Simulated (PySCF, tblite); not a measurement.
# BrH7PSi3 radical: geometry, infrared bands and EPR parameters

Aim: predict the infrared bands and EPR parameters of BrH7PSi3 radical (`[SiH3]P([SiH3])[SiH]Br`).

Programs: tblite 0.8.0 and PySCF 2.14.0, with density-fitted response routines of our own. Each step states its level of theory. These are calculated values for one molecule in the gas phase, unless marked as measured. Atoms count from 0, in the outputs and in this text.

## (1) The starting structure

12 atoms, charge 0, multiplicity 2; geometry from: force field or distance geometry start.

Bonds of the start (Å): Si0–P1 2.19, P1–Si2 2.18, P1–Si3 2.16, Si3–Br4 2.25, Si0–H5 1.47, Si0–H6 1.46, Si0–H7 1.45, Si2–H8 1.48, Si2–H9 1.48, Si2–H10 1.46, Si3–H11 1.49.

## (2) Geometry optimisation with GFN2-xTB

The job: settings as JSON, then the geometry in Å.

```
{"job": {"kind": "relax", "xc": "GFN2-xTB", "basis": "xTB"}, "charge": 0, "multiplicity": 2}
Si     1.962000    -0.179900     0.103800
P     -0.049600    -0.072700    -0.763700
Si    -1.096200     1.674500     0.002200
Si    -1.169600    -1.918200    -0.774500
Br    -2.794100    -2.065400     0.771200
H      2.666200     1.107600    -0.041100
H      1.882100    -0.617700     1.497400
H      2.732000    -1.163800    -0.632800
H     -0.126900     2.466600     0.786700
H     -1.469100     2.519600    -1.149000
H     -2.237200     1.367500     0.867800
H     -0.298400    -3.118900    -0.694100
```

Command:

```
$ OMP_NUM_THREADS=1 python probes_run.py task.json out
```

One launch serves the whole session: the jobs run in the order shown.

What it wrote:

```text
step      E/eV     max force
  0    -418.07064    1.283
  1    -418.12059    0.688
  2    -418.15859    0.337
  3    -418.17002    0.410
  4    -418.19443    0.462
  5    -418.20789    0.384
  6    -418.22189    0.265
  7    -418.23387    0.266
  8    -418.24495    0.228
  9    -418.25395    0.183
 10    -418.25834    0.141
 11    -418.26027    0.132
 12    -418.26303    0.154
 13    -418.26820    0.229
 14    -418.27760    0.350
 15    -418.28945    0.422
 16    -418.29842    0.302
 17    -418.30294    0.191
 18    -418.30500    0.188
 19    -418.30815    0.173
 20    -418.31318    0.265
 21    -418.31979    0.301
 22    -418.32556    0.211
 23    -418.32895    0.133
 24    -418.33062    0.131
 25    -418.33241    0.156
 26    -418.33507    0.197
 27    -418.33821    0.182
 28    -418.34124    0.133
 29    -418.34366    0.108
 30    -418.34535    0.089
 31    -418.34633    0.090
 32    -418.34718    0.091
 33    -418.34830    0.099
 34    -418.35003    0.140
 35    -418.35251    0.152
 36    -418.35503    0.124
 37    -418.35676    0.097
 38    -418.35785    0.105
 39    -418.35912    0.114
 40    -418.36162    0.181
 41    -418.36598    0.246
 42    -418.37103    0.236
 43    -418.37466    0.138
 44    -418.37644    0.085
 45    -418.37703    0.081
 46    -418.37769    0.073
 47    -418.38012    0.099
 48    -418.38165    0.131
 49    -418.38357    0.140
 50    -418.38475    0.105
 51    -418.38583    0.098
 52    -418.38699    0.131
 53    -418.38899    0.217
 54    -418.39203    0.287
 55    -418.39599    0.287
 56    -418.40004    0.205
 57    -418.40376    0.156
 58    -418.40493    0.191
 59    -418.40747    0.141
 60    -418.40872    0.098
 61    -418.41187    0.138
 62    -418.41401    0.162
 63    -418.41915    0.193
 64    -418.42295    0.136
 65    -418.42498    0.100
 66    -418.42582    0.105
 67    -418.42676    0.143
 68    -418.42832    0.128
 69    -418.43037    0.106
 70    -418.43151    0.100
 71    -418.43232    0.068
 72    -418.43276    0.040
 73    -418.43310    0.039
 74    -418.43335    0.037
 75    -418.43358    0.046
 76    -418.43387    0.053
 77    -418.43436    0.057
 78    -418.43517    0.076
 79    -418.43620    0.082
 80    -418.43704    0.067
 81    -418.43708    0.141
 82    -418.43791    0.047
 83    -418.43829    0.051
 84    -418.44202    0.086
 85    -418.44246    0.235
 86    -418.44570    0.084
 87    -418.44725    0.052
 88    -418.44536    0.323
 89    -418.44935    0.057
 90    -418.45006    0.069
 91    -418.45033    0.252
 92    -418.45176    0.112
 93    -418.45248    0.103
 94    -418.45525    0.244
 95    -418.45816    0.091
 96    -418.46096    0.087
 97    -418.46198    0.264
 98    -418.46643    0.087
 99    -418.46904    0.068
100    -418.46955    0.186
101    -418.47284    0.087
102    -418.47381    0.068
103    -418.47464    0.090
104    -418.47524    0.065
105    -418.47553    0.050
106    -418.47593    0.057
107    -418.47625    0.071
108    -418.47690    0.084
109    -418.47779    0.087
110    -418.47848    0.082
111    -418.47891    0.063
112    -418.47920    0.050
113    -418.47962    0.060
114    -418.48034    0.105
115    -418.48146    0.133
116    -418.48265    0.176
117    -418.48396    0.136
118    -418.48532    0.093
119    -418.48699    0.091
120    -418.48799    0.105
121    -418.49028    0.124
122    -418.49101    0.125
123    -418.49241    0.124
124    -418.49348    0.100
125    -418.49498    0.124
126    -418.49731    0.099
127    -418.50006    0.167
128    -418.50213    0.182
129    -418.50553    0.238
130    -418.50798    0.115
131    -418.51007    0.085
132    -418.51096    0.118
133    -418.51125    0.054
134    -418.51156    0.044
135    -418.51168    0.049
136    -418.51188    0.047
137    -418.51222    0.040
138    -418.51253    0.046
139    -418.51304    0.055
140    -418.51389    0.083
141    -418.51495    0.079
142    -418.51567    0.161
143    -418.51669    0.080
144    -418.51747    0.042
145    -418.51788    0.037
146    -418.51813    0.036
147    -418.51824    0.028
148    -418.51835    0.022
149    -418.51845    0.026
150    -418.51854    0.021
151    -418.51863    0.021
152    -418.51872    0.016
153    -418.51881    0.021
154    -418.51890    0.023
155    -418.51900    0.023
156    -418.51912    0.028
157    -418.51923    0.024
158    -418.51933    0.019
159    -418.51940    0.017
160    -418.51945    0.021
161    -418.51950    0.025
162    -418.51958    0.029
163    -418.51970    0.033
164    -418.51990    0.037
165    -418.52018    0.042
166    -418.52049    0.045
167    -418.52074    0.039
168    -418.52090    0.030
169    -418.52100    0.026
170    -418.52111    0.031
171    -418.52126    0.038
172    -418.52145    0.044
173    -418.52168    0.037
174    -418.52181    0.026
175    -418.52187    0.020
176    -418.52192    0.020
177    -418.52197    0.019
178    -418.52202    0.018
179    -418.52206    0.016
180    -418.52211    0.014
181    -418.52216    0.018
182    -418.52223    0.019
183    -418.52232    0.020
184    -418.52240    0.021
185    -418.52245    0.014
186    -418.52247    0.009
```

Relaxation path: (not every step is listed)

| step | energy from step 0 (eV) | largest force (eV/Å) |
| --- | --- | --- |
| 0 | 0.0000 | 1.2832 |
| 1 | -0.0499 | 0.6879 |
| 2 | -0.0879 | 0.3370 |
| 3 | -0.0994 | 0.4101 |
| 4 | -0.1238 | 0.4617 |
| 5 | -0.1372 | 0.3842 |
| 6 | -0.1512 | 0.2646 |
| 7 | -0.1632 | 0.2661 |
| 8 | -0.1743 | 0.2282 |
| 25 | -0.2618 | 0.1565 |
| 42 | -0.3004 | 0.2363 |
| 59 | -0.3368 | 0.1407 |
| 76 | -0.3632 | 0.0526 |
| 93 | -0.3818 | 0.1028 |
| 110 | -0.4078 | 0.0816 |
| 127 | -0.4294 | 0.1671 |
| 144 | -0.4468 | 0.0425 |
| 161 | -0.4489 | 0.0248 |
| 178 | -0.4514 | 0.0185 |
| 181 | -0.4515 | 0.0185 |
| 182 | -0.4516 | 0.0194 |
| 183 | -0.4517 | 0.0200 |
| 184 | -0.4518 | 0.0210 |
| 185 | -0.4518 | 0.0140 |
| 186 | -0.4518 | 0.0090 |

Close pairs (by a distance rule), those that changed most:

| bond | before (Å) | after (Å) | change (Å) |
| --- | --- | --- | --- |
| P1–Si3 | 2.159 | 2.209 | +0.050 |
| P1–Si2 | 2.176 | 2.221 | +0.045 |
| Si0–P1 | 2.193 | 2.233 | +0.039 |
| Si2–H8 | 1.477 | 1.457 | -0.020 |
| Si3–H11 | 1.486 | 1.469 | -0.016 |
| Si2–H9 | 1.476 | 1.460 | -0.016 |
| Si0–H5 | 1.475 | 1.459 | -0.015 |
| Si3–Br4 | 2.247 | 2.236 | -0.011 |

The end geometry stands in the next job.

## (3) Infrared spectrum with GFN2-xTB

The job: settings as JSON, then the geometry in Å.

```
{"job": {"kind": "ir", "xc": "GFN2-xTB", "basis": "xTB"}, "charge": 0, "multiplicity": 2}
Si     1.789013    -0.266315     0.704692
P      0.179450    -0.084227    -0.831843
Si    -0.920608     1.772994    -0.309956
Si    -1.315124    -1.599214    -0.239290
Br    -0.319589    -3.600834    -0.293455
H      2.664112     0.878637     0.473882
H      1.188153    -0.213706     2.039996
H      2.432574    -1.548456     0.449500
H     -0.059978     2.881836    -0.699937
H     -2.156815     1.718343    -1.085504
H     -1.220188     1.795818     1.122438
H     -2.259802    -1.735561    -1.356548
```

What it wrote:

```text
mode    cm-1     km/mol
  1      29.1      4.70
  2      64.3      2.07
  3      74.0      0.27
  4      81.7      0.06
  5      90.9      0.45
  6     109.0      1.62
  7     120.1      1.47
  8     375.4      1.14
  9     429.3      7.00
 10     487.1     11.81
 11     491.3      1.53
 12     495.5     45.20
 13     501.5     22.61
 14     547.2     84.82
 15     552.4     88.25
 16     583.5    107.92
 17     648.8    386.67
 18     745.2     25.34
 19     746.6    573.50
 20     752.7     74.04
 21     758.1    218.16
 22     765.7    547.72
 23     774.5    158.32
 24    2183.0    193.80
 25    2230.2     43.39
 26    2247.6    228.85
 27    2280.4    196.68
 28    2287.2    110.41
 29    2313.1    138.39
 30    2319.1    354.63
```

Which atoms move in the most intense modes:

| cm⁻¹ | km/mol | atoms |
| --- | --- | --- |
| 649 | 386.7 | H11 84 % |
| 747 | 573.5 | H7 30 %, H5 29 %, H8 10 % |
| 758 | 218.2 | H7 25 %, H8 24 %, H6 21 %, H9 17 % |
| 766 | 547.7 | H5 25 %, H6 22 %, H8 20 %, H10 16 % |
| 2183 | 193.8 | H11 96 % |
| 2248 | 228.8 | H10 82 %, H6 12 % |
| 2280 | 196.7 | H9 89 % |
| 2319 | 354.6 | H7 56 %, H8 29 % |

## (4) EPR parameters: B3LYP/def2-TZVP-core+pcH-1

Settings changed since step 3:

```diff
@@ -1,2 +1,2 @@
-{"job": {"kind": "ir", "xc": "GFN2-xTB", "basis": "xTB"}, "charge": 0, "multiplicity": 2}
+{"job": {"kind": "epr", "basis": "pcH-1"}, "charge": 0, "multiplicity": 2}
 Si     1.789013    -0.266315     0.704692
```

Level: UKS B3LYP, def2-TZVP-core on Br, pcH-1 on H P Si, non-relativistic, mean-field spin-orbit, GIAO.

What it wrote:

```text
UKS, coarse grid
  cycle   1  E = -3788.26086658  |g| = 1.57e+00
  cycle   2  E = -3788.27175328  |g| = 5.05e-01
  cycle   3  E = -3788.28328604  |g| = 2.59e-01
  cycle   4  E = -3788.30391242  |g| = 7.96e-02
  cycle   5  E = -3788.30801636  |g| = 1.04e-02
  cycle   6  E = -3788.30807531  |g| = 2.95e-03
  cycle   7  E = -3788.30807764  |g| = 8.54e-04
UKS, final grid
  cycle   1  E = -3788.30806736  |g| = 9.18e-04
  cycle   2  E = -3788.30806693  |g| = 1.39e-03
  cycle   3  E = -3788.30806788  |g| = 7.08e-05
  cycle   4  E = -3788.30806789  |g| = 4.10e-05
  cycle   5  E = -3788.30806789  |g| = 2.23e-05
E = -3788.30806789 Eh   <S^2> = 0.7532 (exact 0.7500)
g shifts (ppm)      1          2          3
  rmc          -168       -168       -168
  gc              9         47         49
  oz_so          30      20366      34710
  total        -129      20245      34590
hyperfine (MHz)  atom isotope    a_iso     a_fc   dipolar eigenvalues
    0  29Si      -9.04      -9.05     -1.59      0.30      1.29
    1   31P     -13.21     -14.34    -83.87    -75.01    158.88
    2  29Si     -12.93     -12.97     -1.34      0.30      1.04
    3  29Si    -574.14    -572.86   -134.03     64.99     69.04
    4  79Br      42.78      38.04    -87.80    -77.96    165.76
    5    1H      -0.32      -0.33     -1.19     -0.67      1.86
    6    1H       9.03       9.01     -1.60     -0.95      2.55
    7    1H      -0.86      -0.87     -1.25     -0.67      1.92
    8    1H      -1.30      -1.30     -1.14     -0.68      1.82
    9    1H      -0.42      -0.43     -1.53     -0.82      2.36
   10    1H       3.34       3.34     -1.77     -0.96      2.73
   11    1H     109.43     109.27     -6.24     -0.03      6.26
```

It took 3.1 min on 1 thread of Arm Neoverse V1, shared host; peak memory 1.3 GiB.

Principal g values 2.00219, 2.02256, 2.03691; g(iso) = 2.02055, against 2.00232 for a free electron.

Hyperfine couplings; where a row names several nuclei, a(iso) is their mean (it holds for fast rotation or exchange) and the dipolar term the largest among them:

| nuclei | isotope | a(iso) (MHz) | a(iso) (G, at g = 2.0023) | largest dipolar term (MHz) |
| --- | --- | --- | --- | --- |
| Si3 | 29Si | -574.1 | -204.9 | -134.0 |
| H11 | 1H | 109.4 | 39.0 | 6.3 |
| Br4 | 79Br | 42.8 | 15.3 | 165.8 |
| P1 | 31P | -13.2 | -4.7 | 158.9 |
| Si0, Si2 | 29Si | -11.0 | -3.9 | -1.6 |
| H5, H6, H7, H8, H9, H10 | 1H | 1.6 | 0.6 | 2.7 |

Mulliken spin populations:

| atom | value (e) |
| --- | --- |
| Si0 | 0.00 |
| P1 | 0.19 |
| Si2 | 0.00 |
| Si3 | 0.69 |
| Br4 | 0.07 |
| H5 | 0.00 |
| H6 | 0.01 |
| H7 | 0.00 |
| H8 | 0.00 |
| H9 | 0.00 |
| H10 | 0.01 |
| H11 | 0.04 |

In first order the couplings over 0.8 MHz of 1H, 79Br, 31P give 112 distinct lines over 92.9 G, if the averaged nuclei exchange fast; the same motion can average rows kept apart here too.

Orbitals, density, ELF and potential are computed afterwards from the orbital file.

ELF in a plane through or near 6 of the atoms.

Ten even steps from '0' (0.00) to '9' (1.00):
```
0000000000000000000000000000
0000000000000000000000000000
0000000000000000000000000000
0000000000003788510000000000
0000000000029999951000000000
0000000100017999953465200000
0000258851002783217999840000
0001699995100331757999960000
0001699996333686118999400000
0000258712187568842210000000
0000124335197115510135542000
0000479996455789732688875100
0001899999202562136623576300
0000799997001341127557276300
0000138960005999834765875200
0000000000029999921578763100
0000000000028999810023210000
0000000000001566200000000000
0000000000000000000000000000
0000000000000000000000000000
```
The map spans 11.3 Å across and 11.4 Å up, centred on the molecule. Atoms in the plane (x, y in Å): Si0 (1.1, 1.6), Si2 (-2.0, -0.1), Br4 (3.0, -2.0), H7 (2.5, 1.5), H9 (-2.6, -1.4), H11 (0.4, -3.1).

log10 of the density (e/Å³) in the same plane.

Ten even steps from '0' (-4.0) to '9' (1.6):
```
0000000000000000000000000000
0000000000000000000000000000
0000000000001222211000000000
0000000000122333332210000000
0000000111234555544322110000
0000112222234566655443221000
0001233443334566766654331000
0012345555444567986765432000
0012446666555666666655332000
0012445677666666655444332100
0012345688666676654455443210
0012446676656666655666654321
0012346766545666666778765421
0012344554444566666799765431
0001223333335667656677665321
0000111222234667654555554321
0000000001123445433333332111
0000000000012333322222211011
0000000000001111110000000000
0000000000000000000000000000
```
The map spans 11.3 Å across and 11.4 Å up, centred on the molecule. Atoms in the plane (x, y in Å): Si0 (1.1, 1.6), Si2 (-2.0, -0.1), Br4 (3.0, -2.0), H7 (2.5, 1.5), H9 (-2.6, -1.4), H11 (0.4, -3.1).

On the surface of density 0.002 e/bohr³ the electrostatic potential runs from -0.66 V near P1 to 1.46 V near H5.

The spin density lies nearest to Si3 57 %; P1 19 %; Br4 10 %; H11 9 %.

## (5) Outcome

| quantity | value |
| --- | --- |
| strongest single infrared mode (GFN2-xTB) | 747 cm⁻¹, 574 km/mol |
| zero-point energy (GFN2-xTB) | 37.3 kcal/mol |
| g(iso) (B3LYP) | 2.02055 |
| ⟨S²⟩ | 0.753 (exact 0.75) |
| largest a(iso) (averaged by class) | 29Si on Si3, -574.1 MHz |
| potential on the surface of density 0.002 e/bohr³, 1st and 99th percentile | -0.66 V and 1.46 V |

What this shows: Over 186 steps the energy fell by 0.452 eV; of the close pairs, P1–Si3 changed most, 2.159 to 2.209 Å. No mode is imaginary among the 30: a minimum at this level. Unscaled tight-binding wavenumbers are off by several per cent, some by more. Its intensities can rank the bands wrongly. Si3 carries the largest spin population, 0.69 e. The isotropic g lies 18.2 ppt above the free-electron value. The hyperfine terms hold no scalar relativity, which the heavier nuclei need. These values are for one conformer; the search (at its own cheap level) found 2 more, at 0.00, 2.65 kcal/mol (those within 0.05 may be mirror or relabelled copies), and measured spectra average over such forms.
